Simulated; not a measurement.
# S on a two-dimensional sheet of ZnSe of the honeycomb type: a line through an energy map

Aim: follow the energy of S on a two-dimensional sheet of ZnSe of the honeycomb type (2 atoms of substrate and one adsorbate in a 1 × 1 cell) along one coordinate, position of S3 along the long diagonal of the hexagonal surface cell, from above Zn1, with the other held at height of S3 above the plane of Zn1 = 2.43 Å.

Computed with an electronic-structure code (DFT PBE+D3(BJ), scalar-relativistic, plane waves, PAW, unless a step's input says otherwise).

18 further runs of the same task are left out: 1 that didn't finish, 17 set aside as unsound or not needed. Runs told in other sessions of the task aren't counted.

## (1) Starting point

Symmetry: P3m1, No. 156, trigonal system. Conventional cell: a = 4.065 Å, b = 4.065 Å, c = 17.256 Å, α = 90.00°, β = 90.00°, γ = 120.00°. Zn (site symmetry 3m) is surrounded by 3 Se at 2.36 Å and 1 S at 2.43 Å. Se (site symmetry 3m) has 3 Zn at 2.36 Å in its first shell of neighbours. Around S (site symmetry 3m) lie 1 Zn at 2.43 Å.

Coordinates:

```cif
data_structure
_symmetry_space_group_name_H-M 'P 1'
_symmetry_Int_Tables_number 1
_cell_length_a 4.0654
_cell_length_b 4.0654
_cell_length_c 17.2562
_cell_angle_alpha 90.000
_cell_angle_beta 90.000
_cell_angle_gamma 120.000
_cell_volume 246.99
loop_
_atom_site_label
_atom_site_type_symbol
_atom_site_fract_x
_atom_site_fract_y
_atom_site_fract_z
_atom_site_occupancy
Zn1 Zn 0.33333 0.66667 0.24665 1
Se1 Se 0.66667 0.33333 0.23180 1
S1 S 0.33333 0.66667 0.38747 1
```

This is the geometry of the first run shown, built on a cell relaxed beforehand with the same method.

## (2) The scan

Atoms count from 1 in the order of the input.

S is moved along a line over the surface and along the normal, above a rigid substrate.

- position of S3 along the long diagonal of the hexagonal surface cell, from above Zn1: 9 values from 0.00 to 6.26 Å, periodic
- height of S3 above the plane of Zn1: 8 values from −0.30 to 4.03 Å

Nothing else is relaxed. Points are written as (first, second).

## (3) Point (0.00 Å, 2.43 Å)

The cell repeats along c, and a dipole correction in the vacuum removes the field between the copies.

Contents of input.yaml:

```yaml
crystal:
  lattice:
    - [4.0653986973, 0.0, 0.0]
    - [-2.0326993487, 3.5207385483, 0.0]
    - [0.0, 0.0, 17.256247732]
  atoms:
    - { symbol: Zn, position: [0.3333333333, 0.6666666667, 0.2466496656] }
    - { symbol: Se, position: [0.6666666667, 0.3333333333, 0.2318001029] }
    - { symbol: S, position: [0.3333333333, 0.6666666667, 0.3874682281], spin: 2.0 }
basis:
  ecutwfc: 420
kpoints:
  mp_grid: { grid: [9, 9, 1] }
hamiltonian:
  xc: pbe
  pseudopotentials: { kind: paw, paw: { folder: soft_1 } }
  dispersion: d3bj
scf:
  occupations: { method: gaussian, width: 0.05 }
output:
  forces: true
  eigenvalues: true
  populations: true
magnetization:
  spin_polarized: true
efield:
  axis: 3
  dipole_correction: true
  ramp_width: 0.04
```

The run is started by

```
$ dft run input.yaml --threads 1 --pin off --max-ram 3072MiB --backend cpu --events-out ev --progress --plain --runs-dir out
```

What it wrote, shortened:

```text
Warning: RAYON_NUM_THREADS=1 ignored (pool sized by the plan → 1); use --threads N
[...]
Pseudopotentials: kind: paw
Pseudopotential: Zn, paw, valence charge 12, recommended cutoff 420 eV (normal), <dir>
Pseudopotential: Se, paw, valence charge 16, recommended cutoff 420 eV (normal), <dir>
Pseudopotential: S, paw, valence charge 6, recommended cutoff 420 eV (normal), <dir>
Functional definition: PBE
[...]
Crystal: 3 atoms, lattice volume = 246.992 Å³
Basis set: ecut = 420 eV, 4833 PW (Γ), exchange–correlation on 60×60×240 points (8 copies of the dense FFT grid, shifted against one another)
Bands: 22, of which v1, the nominal top of the filled ones, is band 17 counted from 1 (16 counted from 0)
Symmetry: 6 space group operations
k-points: 12 of 81 (time reversal used)
[...]
Starting moments: Σ|m| = 2 μB on 1 of 3 sites
[...]
SCF iter   1: F=—  HF=-9689.698388 eV  |F-HF|=—  |Δ(HF+E_count)|=         —  Δρ=1.28e-2 (↑9.97e-3 ↓1.28e-2)  dr2=1.25e0  dr2_m=1.01e-1  M=2.000 μB ∫|m|=2.021 μB  β_m=0.30  ethr=3.10e-3  p=-0.000 e·Å  D=-7.63e-6 V/Å  ΔV_dip=0.00 eV  dr2_dipole=6.77e-2  V_vac-E_F(+/−)=6.30/6.30 eV  [...]
spin=Collinear: Resta preconditioning applied to the charge; magnetization (m = ρ↑ − ρ↓) channel mixes plain (no charge-response kernel on spin).
[...]
spin-set hold released at iteration 8 (site moments contracting): the magnetisation degrees of freedom join the quasi-Newton model from the next iteration; the mixer history was flushed
[...]
this state was not tested for a lower state beside it, because the mixer in use, unlike msr1, does not test its closes by its own steps (another_mixer; see scf.mixing.algorithm and scf.lower_state_search)
SCF converged after 15 iterations
Magnetization: 2.0000 μB (18.0000 up, 16.0000 down)
Absolute magnetization: 2.0521 μB (∫|ρ↑−ρ↓|, with the PAW one-centre terms)
Spin contamination: 0.0058 ħ² per cell (⟨S²⟩ above its minimum at these occupations)
Per-site moments (μB) at R_I (Å): [(0.018790638829957025, 0.9739559524418375), (0.2534702897910674, 0.9739559524418375), (0.9972778457108369, 1.0023749999027014)]
Free energy (F): -9689.512811 eV
[...]
E sigma→0 (E₀):  -9689.512066 eV
Entropy (-TS):   -0.001490 eV (-0.497 meV/atom)
Fermi energy:    -2.755484 eV
Dipole field:    D = -0.071803 V/Å  (p = -0.098008 e·Å, saw-weighted, corrected)
Work function:   Φ+ = 6.5262 eV   Φ− = 5.2872 eV
Levels:          The Fermi level and band energies are counted from a zero that moves with the ramp; work functions are not
[...]
--- Forces (eV/Å), atoms counted from 1 ---
  atom   1  Zn     0.00000000     0.00000000     1.00355277
  atom   2  Se     0.00000000     0.00000000    -0.62135893
  atom   3  S      0.00000000     0.00000000    -0.38222032
[...]
--- Band table (eV; the first three rows and the last of 24) ---
[... band rows left out ...]
[...]
--- Löwdin populations: 3 sites ---
  site symbol       q [e]    m [muB]
     0     Zn     10.6850     0.0006
     1     Se     16.8228     0.4743
     2      S      6.2741     1.5426
  spilling = 0.006415 (of n_electrons = 34.000000)
```

Wall time 44 s (1 thread of AMD EPYC 7R43 (Zen 3), shared host); peak memory 0.52 GiB.

This gives work function 6.53 eV (top face), 5.29 eV (bottom face); dipole along +c -0.098 e·Å per cell.

## (4) The run at (0.78 Å, 2.43 Å)

input.yaml, as its differences from that of step 3:

```diff
@@ -8,3 +8,3 @@
     - { symbol: Se, position: [0.6666666667, 0.3333333333, 0.2318001029] }
-    - { symbol: S, position: [0.3333333333, 0.6666666667, 0.3874682281], spin: 2.0 }
+    - { symbol: S, position: [0.4444444444, 0.5555555556, 0.3874682281], spin: 2.0 }
 basis:
```

The run is started by

```
$ dft run input.yaml --threads 1 --pin off --max-ram 3072MiB --backend cpu --events-out ev --progress --plain --runs-dir out
```

What it wrote, shortened:

```text
[...]
SCF converged after 19 iterations
Magnetization: 2.0000 μB (18.0000 up, 16.0000 down)
Absolute magnetization: 2.0350 μB (∫|ρ↑−ρ↓|, with the PAW one-centre terms)
Spin contamination: 0.0056 ħ² per cell (⟨S²⟩ above its minimum at these occupations)
Per-site moments (μB) at R_I (Å): [(0.01523641618248049, 0.9739559523401022), (0.22362768271517816, 0.9739559523401022), (1.0988227953569503, 1.0530494347416772)]
Free energy (F): -9689.484129 eV
[...]
E sigma→0 (E₀):  -9689.482719 eV
Entropy (-TS):   -0.002819 eV (-0.940 meV/atom)
Fermi energy:    -2.776668 eV
Dipole field:    D = -0.064186 V/Å  (p = -0.087611 e·Å, saw-weighted, corrected)
Work function:   Φ+ = 6.4848 eV   Φ− = 5.3772 eV
Levels:          The Fermi level and band energies are counted from a zero that moves with the ramp; work functions are not
[...]
--- Forces (eV/Å), atoms counted from 1 ---
  atom   1  Zn     0.01803887    -0.01041475     1.02798251
  atom   2  Se     0.09043631    -0.05221343    -0.57746495
  atom   3  S     -0.10847673     0.06262907    -0.45051667
[...]
--- Band table (eV; the first three rows and the last of 50) ---
  k-point 0 ↑: bands = ["-49.9097", "-49.9051", "-49.8855", "-49.8642", "-49.8587", "-16.0690", "-14.5913", "-9.6562", "-9.6529", "-9.1439", "-9.1237", "-9.0656", "-5.9707", "-3.8583", "-3.7050", "-3.6515", "-3.5180", "-2.9882", "-0.8179", "2.0796", "3.0070", "3.0964"]
[...]
--- Löwdin populations: 3 sites ---
  site symbol       q [e]    m [muB]
     0     Zn     10.6968    -0.0010
     1     Se     16.8426     0.4212
     2      S      6.2470     1.5883
  spilling = 0.006280 (of n_electrons = 34.000000)
```

Run time: 70 s. Hardware: 1 thread of AMD EPYC 7R43 (Zen 3), shared host; peak memory 0.6 GiB.

This gives work function 6.48 eV (top face), 5.38 eV (bottom face); dipole along +c -0.088 e·Å per cell.

## (5) A run with other settings

input.yaml, as its differences from that of step 4:

```diff
@@ -15,3 +15,3 @@
   xc: pbe
-  pseudopotentials: { kind: paw, paw: { folder: soft_1 } }
+  pseudopotentials: { kind: nc }
   dispersion: d3bj
@@ -19,2 +19,3 @@
   occupations: { method: gaussian, width: 0.05 }
+  max_iter: 80
 output:
@@ -22,5 +23,5 @@
   eigenvalues: true
-  populations: true
 magnetization:
   spin_polarized: true
+  spin_orbit: true
 efield:
```

The run is started by

```
$ dft run input.yaml --threads 1 --pin off --max-ram 3072MiB --backend cpu --events-out ev --progress --plain --runs-dir out
```

What it wrote:

```text
Error: 2 input errors — fix all and re-run
  1. inconsistent input (magnetization.spin_orbit, magnetization.noncollinear): true requires noncollinear: true — spin–orbit coupling acts on 2-spinor wavefunctions; set both flags
  2. inconsistent input (magnetization.spin_orbit, hamiltonian.pseudopotentials.kind): true requires a fully-relativistic hamiltonian.pseudopotentials.kind (nc_fr or paw_fr), or kind: all_electron without datasets and paw, which then solves Dirac's equation on LAPW. paw_fr resolves this project's PAW files (source: dft) by j as it reads them
```

It took 0.05 s on 1 thread of AMD EPYC 7R43 (Zen 3), shared host; peak memory 0.042 GiB.

## (6) Why it ended so

The program refused the input before any cycle. Its message: «2 input errors — fix all and re-run 1. inconsistent input (magnetization.spin_orbit, magnetization.noncollinear): true requires noncollinear: true — spin–orbit coupling acts on 2-spinor wavefunctions; set both flags»

Look at the input: magnetization.spin_orbit is true. Spin-orbit coupling was asked of a set-up that can't carry it.

The cure: delete magnetization.spin_orbit (the default then holds).

## (7) The run at (1.56 Å, 2.43 Å)

input.yaml, as its differences from that of step 4:

```diff
@@ -8,3 +8,3 @@
     - { symbol: Se, position: [0.6666666667, 0.3333333333, 0.2318001029] }
-    - { symbol: S, position: [0.4444444444, 0.5555555556, 0.3874682281], spin: 2.0 }
+    - { symbol: S, position: [0.5555555556, 0.4444444444, 0.3874682281], spin: 2.0 }
 basis:
```

The run is started by

```
$ dft run input.yaml --threads 1 --pin off --max-ram 3072MiB --backend cpu --events-out ev --progress --plain --runs-dir out
```

What it wrote, shortened:

```text
Warning: RAYON_NUM_THREADS=1 ignored (pool sized by the plan → 1); use --threads N
[...]
Pseudopotentials: kind: paw
Pseudopotential: Zn, paw, valence charge 12, recommended cutoff 420 eV (normal), <dir>
Pseudopotential: Se, paw, valence charge 16, recommended cutoff 420 eV (normal), <dir>
Pseudopotential: S, paw, valence charge 6, recommended cutoff 420 eV (normal), <dir>
Functional definition: PBE
[...]
Crystal: 3 atoms, lattice volume = 246.992 Å³
Basis set: ecut = 420 eV, 4833 PW (Γ), exchange–correlation on 60×60×240 points (8 copies of the dense FFT grid, shifted against one another)
Bands: 22, of which v1, the nominal top of the filled ones, is band 17 counted from 1 (16 counted from 0)
Symmetry: 2 space group operations
k-points: 25 of 81 (time reversal used)
[...]
Starting moments: Σ|m| = 2 μB on 1 of 3 sites
[...]
Per-site moments (μB) at R_I (Å): [(0.002525774861123566, 0.9739559523401022), (0.05451283075780444, 0.9739559523401022), (0.8121334879223371, 1.1541198073639323)]
Free energy (F): -9689.335121 eV
[...]
E sigma→0 (E₀):  -9689.332232 eV
Entropy (-TS):   -0.005779 eV (-1.926 meV/atom)
Fermi energy:    -2.169595 eV
Dipole field:    D = -0.110220 V/Å  (p = -0.150447 e·Å, saw-weighted, corrected)
Work function:   Φ+ = 6.2286 eV   Φ− = 4.3266 eV
Levels:          The Fermi level and band energies are counted from a zero that moves with the ramp; work functions are not
[...]
--- Forces (eV/Å), atoms counted from 1 ---
  atom   1  Zn     0.12753257    -0.07363096     1.11395806
  atom   2  Se     0.15497659    -0.08947578     0.13320277
  atom   3  S     -0.28250881     0.16310654    -1.24715696
[...]
--- Band table (eV; the first three rows and the last of 50) ---
[... band rows left out ...]
[...]
--- Löwdin populations: 3 sites ---
  site symbol       q [e]    m [muB]
     0     Zn     10.7107    -0.0047
     1     Se     16.7741     0.1040
     2      S      6.2867     1.0478
  spilling = 0.006718 (of n_electrons = 34.000000)
```

It took 2.1 min on 1 thread of AMD EPYC 7R43 (Zen 3), shared host; peak memory 0.61 GiB.

This gives work function 6.23 eV (top face), 4.33 eV (bottom face); dipole along +c -0.150 e·Å per cell.

## (8) Grid point (2.35 Å, 2.43 Å)

input.yaml, as its differences from that of step 7:

```diff
@@ -8,3 +8,3 @@
     - { symbol: Se, position: [0.6666666667, 0.3333333333, 0.2318001029] }
-    - { symbol: S, position: [0.5555555556, 0.4444444444, 0.3874682281], spin: 2.0 }
+    - { symbol: S, position: [0.6666666667, 0.3333333333, 0.3874682281], spin: 2.0 }
 basis:
```

The run is started by

```
$ dft run input.yaml --threads 1 --pin off --max-ram 3072MiB --backend cpu --events-out ev --progress --plain --runs-dir out
```

What it wrote, shortened:

```text
[...]
SCF converged after 28 iterations
Magnetization: 1.3115 μB (17.6557 up, 16.3443 down)
Absolute magnetization: 1.3517 μB (∫|ρ↑−ρ↓|, with the PAW one-centre terms)
Spin contamination: 0.0103 ħ² per cell (⟨S²⟩ above its minimum at these occupations)
Per-site moments (μB) at R_I (Å): [(0.0047305306186377, 0.9739559524418375), (0.07282489500700795, 0.9739559524418375), (0.8798357582710997, 1.1080771896262163)]
Free energy (F): -9689.168264 eV
[...]
E sigma→0 (E₀):  -9689.164991 eV
Entropy (-TS):   -0.006548 eV (-2.183 meV/atom)
Fermi energy:    -1.844610 eV
Dipole field:    D = -0.122294 V/Å  (p = -0.166927 e·Å, saw-weighted, corrected)
Work function:   Φ+ = 6.0497 eV   Φ− = 3.9394 eV
Levels:          The Fermi level and band energies are counted from a zero that moves with the ramp; work functions are not
[...]
--- Forces (eV/Å), atoms counted from 1 ---
  atom   1  Zn     0.00000000     0.00000000     0.71403149
  atom   2  Se     0.00000000     0.00000000    -0.20716061
  atom   3  S      0.00000000     0.00000000    -0.50686309
[...]
--- Band table (eV; the first three rows and the last of 24) ---
  k-point 0 ↑: bands = ["-50.5834", "-50.5834", "-50.5824", "-50.5782", "-50.5782", "-16.6784", "-13.6475", "-10.2404", "-10.2404", "-9.7121", "-9.7121", "-9.6216", "-6.2983", "-4.2679", "-4.2679", "-2.3256", "-2.3256", "-2.3042", "-2.0945", "1.5838", "2.6621", "2.6621"]
[...]
--- Löwdin populations: 3 sites ---
  site symbol       q [e]    m [muB]
     0     Zn     10.7041    -0.0043
     1     Se     16.7605     0.1452
     2      S      6.2969     1.1713
  spilling = 0.007015 (of n_electrons = 34.000000)
```

It took 36 s on 1 thread of AMD EPYC 7R43 (Zen 3), shared host; peak memory 0.52 GiB.

This gives work function 6.05 eV (top face), 3.94 eV (bottom face); dipole along +c -0.167 e·Å per cell.

## (9) The run at (3.13 Å, 2.43 Å)

input.yaml, as its differences from that of step 8:

```diff
@@ -8,3 +8,3 @@
     - { symbol: Se, position: [0.6666666667, 0.3333333333, 0.2318001029] }
-    - { symbol: S, position: [0.6666666667, 0.3333333333, 0.3874682281], spin: 2.0 }
+    - { symbol: S, position: [0.7777777778, 0.2222222222, 0.3874682281], spin: 2.0 }
 basis:
```

The run is started by

```
$ dft run input.yaml --threads 1 --pin off --max-ram 3072MiB --backend cpu --events-out ev --progress --plain --runs-dir out
```

What it wrote, shortened:

```text
[...]
SCF converged after 25 iterations
Magnetization: 1.7425 μB (17.8712 up, 16.1288 down)
Absolute magnetization: 1.7737 μB (∫|ρ↑−ρ↓|, with the PAW one-centre terms)
Spin contamination: 0.0104 ħ² per cell (⟨S²⟩ above its minimum at these occupations)
Per-site moments (μB) at R_I (Å): [(0.007948885845780972, 0.9739559523401022), (0.13363136930602837, 0.9739559523401022), (1.1594148544324139, 1.154119807363932)]
Free energy (F): -9689.226252 eV
[...]
E sigma→0 (E₀):  -9689.223249 eV
Entropy (-TS):   -0.006006 eV (-2.002 meV/atom)
Fermi energy:    -2.269081 eV
Dipole field:    D = -0.096546 V/Å  (p = -0.131782 e·Å, saw-weighted, corrected)
Work function:   Φ+ = 6.2752 eV   Φ− = 4.6092 eV
Levels:          The Fermi level and band energies are counted from a zero that moves with the ramp; work functions are not
[...]
--- Forces (eV/Å), atoms counted from 1 ---
  atom   1  Zn     0.03443172    -0.01987916     0.70623844
  atom   2  Se    -0.10315519     0.05955668    -0.52999281
  atom   3  S      0.06872002    -0.03967552    -0.17624274
[...]
--- Band table (eV; the first three rows and the last of 50) ---
  k-point 0 ↑: bands = ["-50.2704", "-50.2692", "-50.2419", "-50.2278", "-50.2242", "-16.4144", "-14.0884", "-10.0482", "-10.0470", "-9.5431", "-9.5341", "-9.4488", "-6.1577", "-4.0967", "-3.9980", "-3.1603", "-2.7828", "-2.5852", "-1.6881", "1.8308", "2.8106", "2.8793"]
[...]
--- Löwdin populations: 3 sites ---
  site symbol       q [e]    m [muB]
     0     Zn     10.7041    -0.0024
     1     Se     16.8177     0.2535
     2      S      6.2579     1.4911
  spilling = 0.006479 (of n_electrons = 34.000000)
```

It took 99 s on 1 thread of AMD EPYC 7R43 (Zen 3), shared host; peak memory 0.61 GiB.

Read from this run: work function 6.28 eV (top face), 4.61 eV (bottom face); dipole along +c -0.132 e·Å per cell.

## (10) The run at (3.91 Å, 2.43 Å)

input.yaml, as its differences from that of step 9:

```diff
@@ -8,3 +8,3 @@
     - { symbol: Se, position: [0.6666666667, 0.3333333333, 0.2318001029] }
-    - { symbol: S, position: [0.7777777778, 0.2222222222, 0.3874682281], spin: 2.0 }
+    - { symbol: S, position: [0.8888888889, 0.1111111111, 0.3874682281], spin: 2.0 }
 basis:
```

The run is started by

```
$ dft run input.yaml --threads 1 --pin off --max-ram 3072MiB --backend cpu --events-out ev --progress --plain --runs-dir out
```

What it wrote, shortened:

```text
Warning: RAYON_NUM_THREADS=1 ignored (pool sized by the plan → 1); use --threads N
[...]
Pseudopotentials: kind: paw
Pseudopotential: Zn, paw, valence charge 12, recommended cutoff 420 eV (normal), <dir>
Pseudopotential: Se, paw, valence charge 16, recommended cutoff 420 eV (normal), <dir>
Pseudopotential: S, paw, valence charge 6, recommended cutoff 420 eV (normal), <dir>
Functional definition: PBE
[...]
Crystal: 3 atoms, lattice volume = 246.992 Å³
Basis set: ecut = 420 eV, 4833 PW (Γ), exchange–correlation on 60×60×240 points (8 copies of the dense FFT grid, shifted against one another)
Bands: 22, of which v1, the nominal top of the filled ones, is band 17 counted from 1 (16 counted from 0)
Symmetry: 2 space group operations
k-points: 25 of 81 (time reversal used)
[...]
Starting moments: Σ|m| = 2 μB on 1 of 3 sites
[...]
Per-site moments (μB) at R_I (Å): [(0.008342546557226844, 0.9739559523401022), (0.16909631911635747, 0.9739559523401022), (1.441739789601009, 1.2823669305192007)]
Free energy (F): -9689.219227 eV
[...]
E sigma→0 (E₀):  -9689.218094 eV
Entropy (-TS):   -0.002266 eV (-0.755 meV/atom)
Fermi energy:    -2.525141 eV
Dipole field:    D = -0.070967 V/Å  (p = -0.096868 e·Å, saw-weighted, corrected)
Work function:   Φ+ = 6.3006 eV   Φ− = 5.0759 eV
Levels:          The Fermi level and band energies are counted from a zero that moves with the ramp; work functions are not
[...]
--- Forces (eV/Å), atoms counted from 1 ---
  atom   1  Zn     0.06075258    -0.03507552     0.63914472
  atom   2  Se     0.06488790    -0.03746305    -0.36166914
  atom   3  S     -0.12563589     0.07253591    -0.27745878
[...]
--- Band table (eV; the first three rows and the last of 50) ---
[... band rows left out ...]
[...]
--- Löwdin populations: 3 sites ---
  site symbol       q [e]    m [muB]
     0     Zn     10.7150    -0.0045
     1     Se     16.8731     0.3132
     2      S      6.2127     1.6991
  spilling = 0.005859 (of n_electrons = 34.000000)
```

It took 53 s on 1 thread of AMD EPYC 7R43 (Zen 3), shared host; peak memory 0.58 GiB.

From the log: work function 6.30 eV (top face), 5.08 eV (bottom face); dipole along +c -0.097 e·Å per cell.

(Part 1 of 2 ends here.)
